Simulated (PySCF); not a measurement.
# C2BeN2 (Be(CN)2): GSPZ81/x2c-TZVPPall (X2C-SO)

Aim: the energy change on altering one bond length of C2BeN2 (Be(CN)2) at GSPZ81/x2c-TZVPPall (X2C-SO), from 2 runs. Input form: a Python script.

The calculation is run with PySCF 2.14.0.

**1. The structure to begin with**

The species is C2BeN2 (5 atoms), meant as a singlet with charge 0. As SMILES, `N#[C][Be][C]#N`. Geometry: a GFN2-xTB relaxation, a rough one for these elements and not checked as a minimum.

Bond lengths: Be1–C2 1.678 Å, C2–N3 1.150 Å, Be1–C4 1.677 Å, C4–N5 1.150 Å. Angles: Be1–C2–N3 179.5°, C2–Be1–C4 178.8°, Be1–C4–N5 179.6°.

**2. A single-point energy at GSPZ81/x2c-TZVPPall (X2C-SO)**

File input.py:

```python
from pyscf import gto, dft

mol = gto.M(
    atom='''
Be       0.015020       0.015380      -0.000290
C        0.011410       0.012400       1.677580
N       -0.001630       0.009090       2.827150
C       -0.003210      -0.007740      -1.677530
N       -0.021590      -0.029130      -2.826920
''',
    basis='x2c-tzvppall',
    max_memory=1860,
    verbose=3,
)

mf = dft.GKS(mol, xc='lda,pz').x2c1e()
mf.collinear = 'ncol'
mf.kernel()

e_final = mf.e_tot
print(f'total energy: {e_final:.8f} hartree')
dip = mf.dip_moment()
pop, q = mf.mulliken_pop()
```

Command:

```
$ OMP_NUM_THREADS=1 python input.py
```

Standard output:

```text
converged SCF energy = -198.811514627765  <S^2> = 1.5540416e-05  2S+1 = 1.0000311
total energy: -198.81151463 hartree
Dipole moment(X, Y, Z, Debye):  0.08398,  0.08477, -0.00261
 ** Mulliken pop       alpha | beta **
pop of  0 Be 1s        0.50093 | 0.50093
pop of  0 Be 2s        0.48151 | 0.48151
pop of  0 Be 3s        0.21756 | 0.21756
pop of  0 Be 4s        0.10847 | 0.10847
pop of  0 Be 5s       -0.00141 | -0.00141
pop of  0 Be 2px       0.00037 | 0.00037
pop of  0 Be 2py       0.00037 | 0.00037
pop of  0 Be 2pz       0.00409 | 0.00409
pop of  0 Be 3px       0.04017 | 0.04017
pop of  0 Be 3py       0.04018 | 0.04018
pop of  0 Be 3pz       0.36945 | 0.36945
pop of  0 Be 4px       0.00459 | 0.00459
pop of  0 Be 4py       0.00459 | 0.00459
pop of  0 Be 4pz       0.04732 | 0.04732
pop of  0 Be 3dxy      0.00000 | 0.00000
pop of  0 Be 3dyz      0.01430 | 0.01430
pop of  0 Be 3dz^2     0.01517 | 0.01517
pop of  0 Be 3dxz      0.01430 | 0.01430
pop of  0 Be 3dx2-y2    0.00000 | 0.00000
pop of  1 C 1s        0.42220 | 0.42220
pop of  1 C 2s        0.56038 | 0.56038
pop of  1 C 3s        0.27921 | 0.27921
pop of  1 C 4s        0.37538 | 0.37538
pop of  1 C 5s        0.06266 | 0.06266
pop of  1 C 2px       0.18203 | 0.18203
pop of  1 C 2py       0.18202 | 0.18202
pop of  1 C 2pz       0.29427 | 0.29427
[... 104 lines of this table left out ...]
pop of  4 N 4dxy      0.00000 | 0.00000
pop of  4 N 4dyz      0.00614 | 0.00614
pop of  4 N 4dz^2    -0.00071 | -0.00071
pop of  4 N 4dxz      0.00615 | 0.00615
pop of  4 N 4dx2-y2    0.00000 | 0.00000
pop of  4 N 4f-3      0.00000 | 0.00000
pop of  4 N 4f-2      0.00000 | 0.00000
pop of  4 N 4f-1      0.00031 | 0.00031
pop of  4 N 4f+0     -0.00018 | -0.00018
pop of  4 N 4f+1      0.00031 | 0.00031
pop of  4 N 4f+2      0.00000 | 0.00000
pop of  4 N 4f+3      0.00000 | 0.00000
In total            15.00000 | 15.00000
 ** Mulliken atomic charges   ( Nelec_alpha | Nelec_beta ) **
charge of  0Be =      0.27606  (     1.86197      1.86197 )
charge of  1C =     -0.23936  (     3.11968      3.11968 )
charge of  2N =      0.10115  (     3.44942      3.44942 )
charge of  3C =     -0.23890  (     3.11945      3.11945 )
charge of  4N =      0.10104  (     3.44948      3.44948 )
```

Wall time 57 s (1 thread of Intel Xeon Platinum 8488C (Sapphire Rapids), shared host); peak memory 1.5 GiB.

**3. The distorted shape, same level**

File input.py:

```python
from pyscf import gto, dft

molecule = gto.Mole()
molecule.atom = '''
Be   0.016843   0.017692   0.167434
C    0.013233   0.014712   1.845304
N    0.000193   0.011402   2.994874
C   -0.003210  -0.007740  -1.677530
N   -0.021590  -0.029130  -2.826920
'''
molecule.max_memory = 1860
molecule.spin = 0
molecule.basis = 'x2c-tzvppall'
molecule.verbose = 3
molecule.build()

mf = dft.GKS(molecule, xc='lda,pz').x2c1e()
mf.collinear = 'ncol'
mf.kernel()

energy = mf.e_tot
print(f'total energy: {energy:.8f} hartree')
dip = mf.dip_moment()
pop, q = mf.mulliken_pop()
```

Command:

```
$ OMP_NUM_THREADS=1 python input.py
```

Standard output:

```text
converged SCF energy = -198.800548250728  <S^2> = 1.5234317e-05  2S+1 = 1.0000305
total energy: -198.80054825 hartree
Dipole moment(X, Y, Z, Debye):  0.09034,  0.09313,  0.70455
 ** Mulliken pop       alpha | beta **
pop of  0 Be 1s        0.50054 | 0.50054
pop of  0 Be 2s        0.48244 | 0.48244
pop of  0 Be 3s        0.22925 | 0.22925
pop of  0 Be 4s        0.14245 | 0.14245
pop of  0 Be 5s       -0.00477 | -0.00477
pop of  0 Be 2px       0.00031 | 0.00031
pop of  0 Be 2py       0.00031 | 0.00031
pop of  0 Be 2pz       0.00361 | 0.00361
pop of  0 Be 3px       0.03421 | 0.03421
pop of  0 Be 3py       0.03422 | 0.03422
pop of  0 Be 3pz       0.33951 | 0.33951
pop of  0 Be 4px       0.00429 | 0.00429
pop of  0 Be 4py       0.00429 | 0.00429
pop of  0 Be 4pz       0.04736 | 0.04736
pop of  0 Be 3dxy      0.00000 | 0.00000
pop of  0 Be 3dyz      0.01328 | 0.01328
pop of  0 Be 3dz^2     0.01910 | 0.01910
pop of  0 Be 3dxz      0.01328 | 0.01328
pop of  0 Be 3dx2-y2    0.00000 | 0.00000
pop of  1 C 1s        0.42219 | 0.42219
pop of  1 C 2s        0.56042 | 0.56042
pop of  1 C 3s        0.27865 | 0.27865
pop of  1 C 4s        0.37280 | 0.37280
pop of  1 C 5s        0.04441 | 0.04441
pop of  1 C 2px       0.18261 | 0.18261
pop of  1 C 2py       0.18260 | 0.18260
pop of  1 C 2pz       0.29370 | 0.29370
[... 104 lines of this table left out ...]
pop of  4 N 4dxy      0.00000 | 0.00000
pop of  4 N 4dyz      0.00636 | 0.00636
pop of  4 N 4dz^2    -0.00044 | -0.00044
pop of  4 N 4dxz      0.00636 | 0.00636
pop of  4 N 4dx2-y2    0.00000 | 0.00000
pop of  4 N 4f-3      0.00000 | 0.00000
pop of  4 N 4f-2      0.00000 | 0.00000
pop of  4 N 4f-1      0.00037 | 0.00037
pop of  4 N 4f+0     -0.00017 | -0.00017
pop of  4 N 4f+1      0.00037 | 0.00037
pop of  4 N 4f+2      0.00000 | 0.00000
pop of  4 N 4f+3      0.00000 | 0.00000
In total            15.00000 | 15.00000
 ** Mulliken atomic charges   ( Nelec_alpha | Nelec_beta ) **
charge of  0Be =      0.27263  (     1.86369      1.86369 )
charge of  1C =     -0.16698  (     3.08349      3.08349 )
charge of  2N =      0.10642  (     3.44679      3.44679 )
charge of  3C =     -0.30455  (     3.15227      3.15227 )
charge of  4N =      0.09247  (     3.45376      3.45376 )
```

It took 53 s on 1 thread of Intel Xeon Platinum 8488C (Sapphire Rapids), shared host; peak memory 1.5 GiB.

**4. What came out**

Level: GSPZ81/x2c-TZVPPall (X2C-SO).

| quantity | value |
| --- | --- |
| first shape: total energy | -198.81151 Eh |
| first shape: dipole moment | 0.12 D |
| first shape: HOMO energy | -9.15 eV |
| first shape: LUMO energy | -4.02 eV |
| first shape: HOMO–LUMO gap | 5.13 eV |
| distorted shape: total energy | -198.80055 Eh |
| distorted shape: dipole moment | 0.72 D |
| distorted shape: HOMO energy | -8.91 eV |
| distorted shape: LUMO energy | -4.03 eV |
| distorted shape: HOMO–LUMO gap | 4.88 eV |
| energy change with the Be1–C4 bond stretched from 1.677 to 1.845 Å | 0.298 eV |

With the Be1–C4 bond stretched from 1.677 to 1.845 Å the energy rises by 0.30 eV (6.9 kcal/mol). The first shape isn't relaxed at this level, so the change isn't measured from a minimum.
